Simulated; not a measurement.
# LaIr2: a trial structure relaxed, part 2 of 2

Aim: relax a trial structure of LaIr2 and see where it ends.

DFT PBE, scalar-relativistic, plane waves, PAW. Earlier steps stand in the parts before.

## Step 5: Full relaxation

The end of the coarse run is made exact in the group found at a tolerance of 0.06 Å and reduced to its primitive cell.

input.yaml

```yaml
crystal:
  lattice:
    - [4.3136194407, 0.0, 0.0]
    - [-2.1568097203, 3.7357040179, 0.0]
    - [0.0, 0.0, 4.2545396947]
  atoms:
    - { symbol: La, position: [0.0, 0.0, 0.0] }
    - { symbol: Ir, position: [0.3333333333, 0.6666666667, 0.5] }
    - { symbol: Ir, position: [0.6666666667, 0.3333333333, 0.5] }
basis:
  ecutwfc: 420
kpoints:
  mp_grid: { grid: [12, 12, 12] }
hamiltonian:
  xc: pbe
scf:
  occupations: { method: gaussian, width: 0.1 }
output:
  forces: true
  stress: true
  eigenvalues: true
  write_density: true
  write_potential: true
  elf: true
  volumetric_format: npy
relax:
  adjacent_minimum: "off"
  f_tol: 0.01
  max_steps: 80
  cell: { stress_tol: 0.05 }
```

Launch:

```sh
$ dft run input.yaml --threads 1 --pin off --max-ram 2048MiB --backend cpu --events-out ev --progress --plain --runs-dir out
```

Output:

```text
Warning: RAYON_NUM_THREADS=1 ignored (pool sized by the plan → 1); use --threads N
Engine: dft, aarch64-unknown-linux-gnu
Pseudopotentials: kind: paw
Pseudopotential: La, paw, valence charge 11, recommended cutoff 420 eV (normal), La.paw
Pseudopotential: Ir, paw, valence charge 17, recommended cutoff 420 eV (normal), Ir.paw
Functional definition: PBE
  parameter kappa = 0.804
  parameter beta = 0.06672455060314922
  exchange = pbe_x(kappa = kappa, mu = beta*pi^2/3)
  correlation = pbe_c(beta = beta)
Crystal: 3 atoms, lattice volume = 68.559 Å³
Basis set: ecut = 420 eV, 1317 PW (Γ), exchange–correlation on 60×60×60 points (8 copies of the dense FFT grid, shifted against one another)
Bands: 27, of which v1, the nominal top of the filled ones, is band 23 counted from 1 (22 counted from 0)
Symmetry: 24 space group operations
Space group: P6/mmm (ITA 191), of the structure as read, at distance tolerance 4.1e-5 Å
k-points: 133 of 1728
Non-local potential: La, projectors of the file, l = 0: 3, l = 1: 2, l = 2: 2, l = 3: 3
Non-local potential: Ir, projectors of the file, l = 0: 3, l = 1: 2, l = 2: 2, l = 3: 1
PAW form: soft (Blöchl's): semilocal exchange-correlation on the pseudo side does not see the compensation charge
PAW one-centre angular grid: La, 590 points (default); XC on 64 Gauss nodes
PAW one-centre angular grid: Ir, 590 points (default); XC on 64 Gauss nodes
Initial density: superposition of atomic densities (neutral atoms: chi_scale 0, normalization atom), corrected by the library's trained network
Initial wavefunctions: pseudopotential atomic-orbital guess
Functional: x = pbe(κ = 0.804, μ = 0.2195149727645171), c = pbe(β = 0.06672455060314922)
SCF iter   1: F=—  HF=-30122.317921 eV  |F-HF|=—  |Δ(HF+E_count)|=         —  Δρ=8.54e-3  dr2=4.54e-2  ethr=1.77e-3  ⟨swp⟩=4.2  Hψ=13029  notcnv=0
preconditioner: auto → Kerker (q_TF=auto, 2.543 Å⁻¹)  [metal: Δε(μ)=0.004 eV  Ē_g=7.353 eV  σ=0.100 eV  W_gap=0.02  n_scr=20 (ndim 8)  ℏωp=23.3 eV  f_vac=0.000  D(μ)=4.18/eV (n_scr^D=40)]
SCF iter   2: F=—  HF=-30122.308633 eV  |F-HF|=—  |Δ(HF+E_count)|=   9.29e-3  Δρ=4.04e-3  dr2=1.65e-2  ethr=1.01e-4  ⟨swp⟩=2.0  Hψ=4978  notcnv=0
SCF iter   3: F=—  HF=-30122.304054 eV  |F-HF|=—  |Δ(HF+E_count)|=   4.58e-3  Δρ=9.81e-4  dr2=1.55e-3  ethr=3.67e-5  ⟨swp⟩=2.2  Hψ=5326  notcnv=0
SCF iter   4: F=—  HF=-30122.303606 eV  |F-HF|=—  |Δ(HF+E_count)|=   4.47e-4  Δρ=2.90e-4  dr2=1.10e-4  ethr=3.44e-6  ⟨swp⟩=2.3  Hψ=5931  notcnv=0
SCF iter   5: F=—  HF=-30122.303586 eV  |F-HF|=—  |Δ(HF+E_count)|=   2.00e-5  Δρ=1.32e-4  dr2=1.29e-5  ethr=2.45e-7  ⟨swp⟩=2.0  Hψ=5882  notcnv=0
SCF iter   6: F=—  HF=-30122.303586 eV  |F-HF|=—  |Δ(HF+E_count)|=   7.57e-7  Δρ=3.22e-5  dr2=5.67e-7  ethr=2.86e-8  ⟨swp⟩=2.0  Hψ=5137  notcnv=0
SCF iter   7: F=-30122.303586 eV  HF=-30122.303586 eV  |F-HF|=1.99e-8  |Δ(HF+E_count)|=   3.19e-7  Δρ=6.38e-6  dr2=1.78e-8  ethr=2.22e-10  ⟨swp⟩=11.8  Hψ=28461  notcnv=0
SCF 1 converged in 7 iterations: F = -30122.303586 eV  dr2 = 1.78e-8
  Residual-converged pass: ⟨swp⟩=1.1  Hψ=4131  notcnv=0  max |occ|·‖R‖ = 7.1e-9 eV (tolerance 1.0e-8 eV)  dr2=1.78e-8  dr2_onsite=1.55e-9  max |Δocc| = 5.9e-11
relax step   1: F+E_penalty+E_count = -30122.30358586 eV  Δ(F+E_penalty+E_count) = +0.000e0 eV  max|allowed force component| = 3.392e-17 eV/Å  Δτ_max = 0.0000 Å  P = +0.112 GPa  Ω = 68.559 Å³  (7 SCF iters, dr2 threshold 1.00e-7 eV, accepted)
Crystal: 3 atoms, lattice volume = 68.651 Å³
Basis set: ecut = 420 eV, 1329 PW (Γ), exchange–correlation on 60×60×60 points (8 copies of the dense FFT grid, shifted against one another)
Initial density: handed on by an earlier stage of this run
Initial wavefunctions: those handed on with the density
iter 1 solved again at ethr=6.02e-8 eV; its pass at ethr=3.10e-3 eV (dr2=2.71e-5 eV) is discarded
SCF iter   1: F=—  HF=-30122.303559 eV  |F-HF|=—  |Δ(HF+E_count)|=         —  Δρ=1.61e-4  dr2=3.09e-5  ethr=6.02e-8  ⟨swp⟩=2.9  Hψ=21850  notcnv=0
preconditioner: auto → Kerker (q_TF=auto, 2.543 Å⁻¹)  [metal: Δε(μ)=0.003 eV  Ē_g=7.346 eV  σ=0.100 eV  W_gap=0.02  n_scr=20 (ndim 8)  ℏωp=23.3 eV  f_vac=0.000  D(μ)=4.24/eV (n_scr^D=40)]
SCF iter   2: F=—  HF=-30122.303559 eV  |F-HF|=—  |Δ(HF+E_count)|=   6.83e-8  Δρ=6.29e-5  dr2=3.89e-6  ethr=6.02e-8  ⟨swp⟩=2.0  Hψ=4534  notcnv=0
SCF iter   3: F=—  HF=-30122.303559 eV  |F-HF|=—  |Δ(HF+E_count)|=   5.51e-7  Δρ=1.94e-5  dr2=2.64e-7  ethr=8.65e-9  ⟨swp⟩=2.0  Hψ=5974  notcnv=0
iter 4 did not close the SCF: its close was put off for the readings that it lacked (scf_convergence_deferred on its scf_iter line)
SCF iter   4: F=-30122.303559 eV  HF=-30122.303559 eV  |F-HF|=3.38e-9  |Δ(HF+E_count)|=   1.69e-8  Δρ=4.45e-6  dr2=1.73e-8  ethr=5.86e-10  ⟨swp⟩=2.1  Hψ=5644  notcnv=0
iter 5 did not close the SCF: its close was put off for the readings that it lacked (scf_convergence_deferred on its scf_iter line)
SCF iter   5: F=-30122.303559 eV  HF=-30122.303559 eV  |F-HF|=4.87e-10  |Δ(HF+E_count)|=   1.10e-9  Δρ=1.22e-6  dr2=1.30e-9  ethr=3.84e-11  ⟨swp⟩=2.1  Hψ=5795  notcnv=0
SCF iter   6: F=-30122.303559 eV  HF=-30122.303559 eV  |F-HF|=1.02e-10  |Δ(HF+E_count)|=  8.73e-11  Δρ=3.27e-7  dr2=1.92e-10  ethr=2.88e-12  ⟨swp⟩=6.3  Hψ=21469  notcnv=0
SCF 2 converged in 6 iterations: F = -30122.303559 eV  dr2 = 1.92e-10
relax step   2: F+E_penalty+E_count = -30122.30355880 eV  Δ(F+E_penalty+E_count) = +2.707e-5 eV  max|allowed force component| = 5.860e-17 eV/Å  Δτ_max = 0.0000 Å  P = -0.136 GPa  Ω = 68.651 Å³  energy of the carried Pulay correction = -2.469e-5 eV  (6 SCF iters, dr2 threshold 6.59e-8 eV, rejected (line search))
Crystal: 3 atoms, lattice volume = 68.594 Å³
iter 1 solved again at ethr=2.05e-8 eV; its pass at ethr=3.10e-3 eV (dr2=9.24e-6 eV) is discarded
SCF iter   1: F=—  HF=-30122.303604 eV  |F-HF|=—  |Δ(HF+E_count)|=         —  Δρ=9.36e-5  dr2=1.12e-5  ethr=2.05e-8  ⟨swp⟩=2.8  Hψ=21637  notcnv=0
preconditioner: auto → Kerker (q_TF=auto, 2.543 Å⁻¹)  [metal: Δε(μ)=0.003 eV  Ē_g=7.348 eV  σ=0.100 eV  W_gap=0.02  n_scr=20 (ndim 8)  ℏωp=23.3 eV  f_vac=0.000  D(μ)=4.23/eV (n_scr^D=40)]
SCF iter   2: F=—  HF=-30122.303609 eV  |F-HF|=—  |Δ(HF+E_count)|=   5.74e-6  Δρ=3.47e-5  dr2=1.35e-6  ethr=2.05e-8  ⟨swp⟩=2.0  Hψ=4563  notcnv=0
SCF iter   3: F=—  HF=-30122.303604 eV  |F-HF|=—  |Δ(HF+E_count)|=   5.83e-6  Δρ=1.10e-5  dr2=9.02e-8  ethr=3.00e-9  ⟨swp⟩=2.0  Hψ=5879  notcnv=0
SCF iter   4: F=—  HF=-30122.303604 eV  |F-HF|=—  |Δ(HF+E_count)|=   5.55e-9  Δρ=2.55e-6  dr2=6.09e-9  ethr=2.00e-10  ⟨swp⟩=2.1  Hψ=5592  notcnv=0
SCF iter   5: F=—  HF=-30122.303604 eV  |F-HF|=—  |Δ(HF+E_count)|=  3.86e-10  Δρ=7.37e-7  dr2=4.76e-10  ethr=1.35e-11  ⟨swp⟩=2.1  Hψ=5662  notcnv=0
SCF iter   6: F=—  HF=-30122.303604 eV  |F-HF|=—  |Δ(HF+E_count)|=  6.18e-11  Δρ=1.99e-7  dr2=7.98e-11  ethr=1.06e-12  ⟨swp⟩=2.2  Hψ=6555  notcnv=0
SCF iter   7: F=-30122.303604 eV  HF=-30122.303604 eV  |F-HF|=0.00e0  |Δ(HF+E_count)|=  3.64e-11  Δρ=7.64e-8  dr2=5.65e-12  ethr=1.00e-12  ⟨swp⟩=6.1  Hψ=16998  notcnv=0
SCF 3 converged in 7 iterations: F = -30122.303604 eV  dr2 = 5.65e-12
relax step   3: F+E_penalty+E_count = -30122.30360354 eV  Δ(F+E_penalty+E_count) = -1.768e-5 eV  max|allowed force component| = 1.480e-16 eV/Å  Δτ_max = 0.0000 Å  P = +0.004 GPa  Ω = 68.594 Å³  energy of the carried Pulay correction = -1.033e-5 eV  (7 SCF iters, accepted)
Initial wavefunctions: pseudopotential atomic-orbital guess (no wavefunctions were taken with the density)
iter 1 solved again at ethr=2.56e-7 eV; its pass at ethr=3.10e-3 eV (dr2=1.15e-4 eV) is discarded
SCF iter   1: F=—  HF=-30122.303611 eV  |F-HF|=—  |Δ(HF+E_count)|=         —  Δρ=2.08e-6  dr2=8.99e-10  ethr=2.56e-7  ⟨swp⟩=3.8  Hψ=24048  notcnv=0
eigensolver tolerance schedule: the retry pair's looser diagonalisation over-reported the residual by 128096.37 of it (diagonalisation noise at an unbounded share of the residual, at the tolerance the schedule requests for it); recorded, not acted on — ethr = c·dr2/N_el stays at c = 1.0e-1
preconditioner: auto → Kerker (q_TF=auto, 2.543 Å⁻¹)  [metal: Δε(μ)=0.003 eV  Ē_g=7.349 eV  σ=0.100 eV  W_gap=0.02  n_scr=20 (ndim 8)  ℏωp=23.3 eV  f_vac=0.000  D(μ)=4.23/eV (n_scr^D=40)]
SCF iter   2: F=—  HF=-30122.303615 eV  |F-HF|=—  |Δ(HF+E_count)|=   4.22e-6  Δρ=1.11e-6  dr2=3.21e-10  ethr=2.00e-12  ⟨swp⟩=4.2  Hψ=10005  notcnv=0
SCF iter   3: F=—  HF=-30122.303615 eV  |F-HF|=—  |Δ(HF+E_count)|=  1.46e-11  Δρ=6.25e-7  dr2=8.16e-11  ethr=1.00e-12  ⟨swp⟩=1.1  Hψ=3608  notcnv=0
iter 4 did not close the SCF: its close was put off for the readings that it lacked (scf_convergence_deferred on its scf_iter line)
SCF iter   4: F=-30122.303615 eV  HF=-30122.303615 eV  |F-HF|=3.64e-12  |Δ(HF+E_count)|=    0.00e0  Δρ=5.06e-8  dr2=2.16e-12  ethr=1.00e-12  ⟨swp⟩=1.1  Hψ=3599  notcnv=0
iter 5 did not close the SCF: its close was put off for the readings that it lacked (scf_convergence_deferred on its scf_iter line)
SCF iter   5: F=-30122.303615 eV  HF=-30122.303615 eV  |F-HF|=0.00e0  |Δ(HF+E_count)|=    0.00e0  Δρ=2.01e-8  dr2=3.49e-13  ethr=1.00e-12  ⟨swp⟩=1.1  Hψ=3600  notcnv=0
iter 6 did not close the SCF: its close was put off for the readings that it lacked (scf_convergence_deferred on its scf_iter line)
SCF iter   6: F=-30122.303615 eV  HF=-30122.303615 eV  |F-HF|=3.64e-12  |Δ(HF+E_count)|=  7.28e-12  Δρ=5.31e-9  dr2=3.07e-14  ethr=1.00e-12  ⟨swp⟩=1.1  Hψ=3603  notcnv=0
iter 7 did not close the SCF: its close was put off for the readings that it lacked (scf_convergence_deferred on its scf_iter line)
SCF iter   7: F=-30122.303615 eV  HF=-30122.303615 eV  |F-HF|=1.46e-11  |Δ(HF+E_count)|=  1.09e-11  Δρ=2.81e-9  dr2=5.96e-15  ethr=1.00e-12  ⟨swp⟩=1.1  Hψ=3602  notcnv=0
SCF iter   8: F=-30122.303615 eV  HF=-30122.303615 eV  |F-HF|=3.64e-12  |Δ(HF+E_count)|=  3.64e-12  Δρ=1.25e-9  dr2=8.24e-16  ethr=1.00e-12  ⟨swp⟩=4.2  Hψ=11695  notcnv=0
SCF 4 converged in 8 iterations: F = -30122.303615 eV  dr2 = 8.24e-16
relax step   4: F+E_penalty+E_count = -30122.30361476 eV  Δ(F+E_penalty+E_count) = -1.122e-5 eV  max|allowed force component| = 1.665e-16 eV/Å  Δτ_max = 0.0000 Å  P = +0.004 GPa  Ω = 68.594 Å³  stress off target by 7.48e-3 GPa  SCF on the basis re-selected at this cell (its energy is not comparable with the rows above)  (8 SCF iters)
basis re-selected at this cell: Δ(F+E_penalty+E_count) = -1.122e-5 eV, ΔP = -0.000 GPa vs the last step (what re-selecting the basis moved, of the pressure what is left beyond the Pulay correction that the steps carried, after the strain that the cell walked since its last selection, with what the two solves' SCF thresholds leave and, on support functions, any second-order correction that the steps lacked; it is no measure of the basis error at this ecutwfc). This SCF's stress stands 7.48e-3 GPa from its target on what of the cell is left free (relax.cell.stress_tol is 5.00e-2 GPa) and its largest allowed force component is 1.67e-16 eV/Å (relax.f_tol is 1.00e-2 eV/Å): within both
SCF converged after 8 iterations
Free energy (F): -30122.303615 eV
Harris-Foulkes:  -30122.303615 eV  (|F-HF|=3.64e-12)
Internal energy: -30122.282451 eV  (E = F + TS)
E sigma→0 (E₀):  -30122.293033 eV
Entropy (-TS):   -0.021164 eV (-7.055 meV/atom)
Fermi energy:    15.696166 eV
--- Per-component energies (eV) ---
  E_band       = -459.533157
  E_kinetic    = 1433.573051
  E_local      = -4073.879638  (includes V_loc(G=0)·N_el)
  E_nonlocal   = 245.291896
  E_hartree    = 1604.953874
  E_xc         = -673.162459
  E_vxc        = -744.778975  (∫ρ·V_xc dr)
  E_paw        = -23864.675014  (= ΣΔE_a)
  E_vpaw       = -529.647364  (= ΣTr[D̂ρ^β])
  E_aug_tail   = 0.000128  (compensation charges beyond the density's cutoff)
  E_ewald      = -4794.384289
  E_smearing   = -0.021164  (= −TS)
  E_closure    = -0.000000  (closes the sum)
  Σ components = -30122.303615   (vs F -30122.303615, Δ=0.00e0)
--- Forces (eV/Å), atoms counted from 1 ---
  atom   1  La    -0.00000000     0.00000000     0.00000000
  atom   2  Ir     0.00000000    -0.00000000     0.00000000
  atom   3  Ir    -0.00000000     0.00000000    -0.00000000
  max |Σ_I F_I| component: 1.85e-17 eV/Å
--- Stress (GPa, compression-positive) ---
        0.007475       0.000000       0.000000
        0.000000       0.007475       0.000000
        0.000000       0.000000      -0.002435
  P = ⅓ Tr σ = 0.0042 GPa (0.042 kbar)
--- Band table (eV; the first three rows and the last of 133) ---
  k-point 0: bands = ["-76.0570", "-75.9536", "-33.3252", "-33.3252", "-32.7678", "-32.6820", "-32.6820", "-32.6130", "-16.3565", "-0.0000", "-0.0000", "0.0408", "8.7798", "11.5695", "12.5396", "12.5396", "13.0258", "13.0258", "13.1785", "13.1785", "14.4705", "14.6526", "14.6526", "17.3020", "17.3020", "17.9856", "18.1279"]
  k-point 1: bands = ["-76.0570", "-75.9536", "-33.3252", "-33.3252", "-32.7679", "-32.6820", "-32.6820", "-32.6131", "-16.3550", "0.0014", "0.0014", "0.0111", "8.8636", "11.6252", "12.4871", "12.4871", "13.0418", "13.0418", "13.1121", "13.1121", "14.5233", "14.7228", "14.7228", "17.3894", "17.3894", "17.8244", "18.1718"]
  k-point 2: bands = ["-76.0570", "-75.9536", "-33.3251", "-33.3251", "-32.7683", "-32.6819", "-32.6819", "-32.6132", "-16.3510", "-0.0683", "0.0054", "0.0054", "9.0967", "11.7917", "12.3614", "12.3614", "12.9550", "12.9550", "13.0726", "13.0726", "14.6752", "14.8902", "14.8902", "17.3360", "17.6149", "17.6149", "18.2414"]
  k-point 132: bands = ["-76.0054", "-76.0054", "-33.3992", "-33.0069", "-33.0069", "-32.6920", "-32.6920", "-32.6034", "-16.3121", "-0.2121", "-0.2118", "-0.2118", "10.8728", "11.4040", "11.4040", "11.6912", "13.5865", "13.5865", "13.8133", "13.8133", "14.9987", "14.9987", "16.0442", "16.7963", "16.7963", "17.8692", "17.8798"]
--- Relaxed structure (3 steps of the walk, 2 accepted, 1 SCFs on fresh bases) ---
  F+E_penalty+E_count = -30122.30361476 eV   max|allowed force component| = 1.665e-16 eV/Å   (the final SCF, on the basis selected at the relaxed cell)
  cell:  # Å, volume = 68.5943 Å³
    - [4.315307890897075, -2.8878909485049895e-11, 0.0]
    - [-2.1576539454235277, 3.7371662586827523, 0.0]
    - [0.0, 0.0, 4.253378154791999]
  atoms:
    - { symbol: La, position: [-3.196462409384681e-36, -1.4320742155989393e-36, 0.0] }
    - { symbol: Ir, position: [0.3333333333333333, 0.6666666666666666, 0.5000000000000001] }
    - { symbol: Ir, position: [0.6666666666666667, 0.33333333333333326, 0.5000000000000001] }
```

It took 64 s on 1 thread of Arm Neoverse V1, shared host; peak memory 0.5 GiB.

Relaxation path:

```
step  E - E(step 1) (eV/cell)  largest force component (eV/Å)  pressure (GPa)  volume (Å³)
   1                   0.0000                          0.0000            0.11        68.56
   2                   0.0000                          0.0000           -0.14        68.65
   3                   0.0000                          0.0000            0.00        68.59
   4                   0.0000                          0.0000            0.00        68.59
```

Step 1 is the start. Step 4 repeats the geometry before it on a plane-wave basis chosen anew for that cell, so its energy need not be comparable with the rows above. Step 2 was tried and not accepted.

|  | before | after | change |
| --- | --- | --- | --- |
| a (Å) | 4.314 | 4.315 | 0.0 % |
| b (Å) | 4.314 | 4.315 | 0.0 % |
| c (Å) | 4.255 | 4.253 | 0.0 % |
| volume (Å³/atom) | 22.85 | 22.86 | +0.1 % |
| shortest distance (Å) | 2.490 | 2.491 | 0.0 % |
| space group (0.01 Å) | P6/mmm | P6/mmm | same |

Forces and stress were held to the start's 24 operations: a distortion of lower symmetry was not tested.

Density in a lattice plane of the grid's cell (edges 4.32 and 4.32 Å, at 0.500 of the third edge), which holds Ir.

Values in e/Å³, 12 rows by 12 columns:
```
0.08 0.11 0.17 0.33 0.67 1.12 1.12 0.65 0.32 0.17 0.11 0.08
0.12 0.17 0.35 1.09 3.11 4.40 2.98 0.96 0.33 0.17 0.12 0.11
0.21 0.33 1.09 4.48 7.87 7.99 4.33 0.99 0.33 0.21 0.17 0.17
0.36 0.67 3.11 7.87 9.02 7.98 2.98 0.70 0.37 0.33 0.33 0.32
0.56 1.12 4.40 7.99 7.98 4.49 1.12 0.59 0.70 0.99 0.96 0.65
0.68 1.12 2.98 4.33 2.98 1.12 0.68 1.12 2.98 4.33 2.98 1.12
0.56 0.65 0.96 0.99 0.70 0.59 1.12 4.49 7.98 7.99 4.40 1.12
0.36 0.32 0.33 0.33 0.37 0.70 2.98 7.98 9.02 7.87 3.11 0.67
0.21 0.17 0.17 0.21 0.33 0.99 4.33 7.99 7.87 4.48 1.09 0.33
0.12 0.11 0.12 0.17 0.33 0.96 2.98 4.40 3.11 1.09 0.35 0.17
0.08 0.08 0.11 0.17 0.32 0.65 1.12 1.12 0.67 0.33 0.17 0.11
0.07 0.08 0.12 0.21 0.36 0.56 0.68 0.56 0.36 0.21 0.12 0.08
```
Columns run along the first of these edges and rows up along the second, over one cell in 12 and 12 even steps from the bottom left corner. Atoms in the plane (fractional): Ir at (0.33, 0.67), Ir at (0.67, 0.33).

ELF in the same plane.

Ten even steps from '0' (0.10) to '9' (0.68):
```
001234444444444444432100
112333333455443333332110
233332346787753223333222
443324689999864233443333
443346898899963334443334
543468975589853344433334
543589854699744444322234
544689877997444433333334
444689999875444445665434
444679997644444679997644
443456654444457899998644
543333333444479977898644
543222344444799645898534
543333444335898557986434
443334443336999889864334
433334433246899998642334
222233332235778764323333
101123333334455433333321
000123444444444444443210
000134445554445554443100
```
Columns run along the first of these edges and rows up along the second, over one cell in 24 and 20 even steps from the bottom left corner. Atoms in the plane (fractional): Ir at (0.33, 0.67), Ir at (0.67, 0.33).

Both are smooth fields of the valence electrons: close to the nuclei they are not physical.

## Step 6: Summary of results

This closing draws on all 2 parts. Changes of volume or cell count from the first structure of part 1.

| quantity | value |
| --- | --- |
| symmetry at the end (tolerance 0.05 Å) | space group P6/mmm (No. 191) |
| conventional cell | a = 4.315 Å, b = 4.315 Å, c = 4.253 Å, α = 90.00°, β = 90.00°, γ = 120.00° |
| volume | 22.86 Å³/atom |
| energy over the elements | -0.52 eV/atom |
| gap on the mesh | none (metal) |

In words: The space group P6/mmm (No. 191) is kept, and the volume per atom grows by 32.5 % from the first guess. It lies below the elements, which doesn't yet make it stable: competing phases were not computed in this session. No finished test with a distortion of lower symmetry is shown, so the end may be a saddle point. The runs treat Ir, La without spin-orbit coupling. Other magnetic orders were not searched.
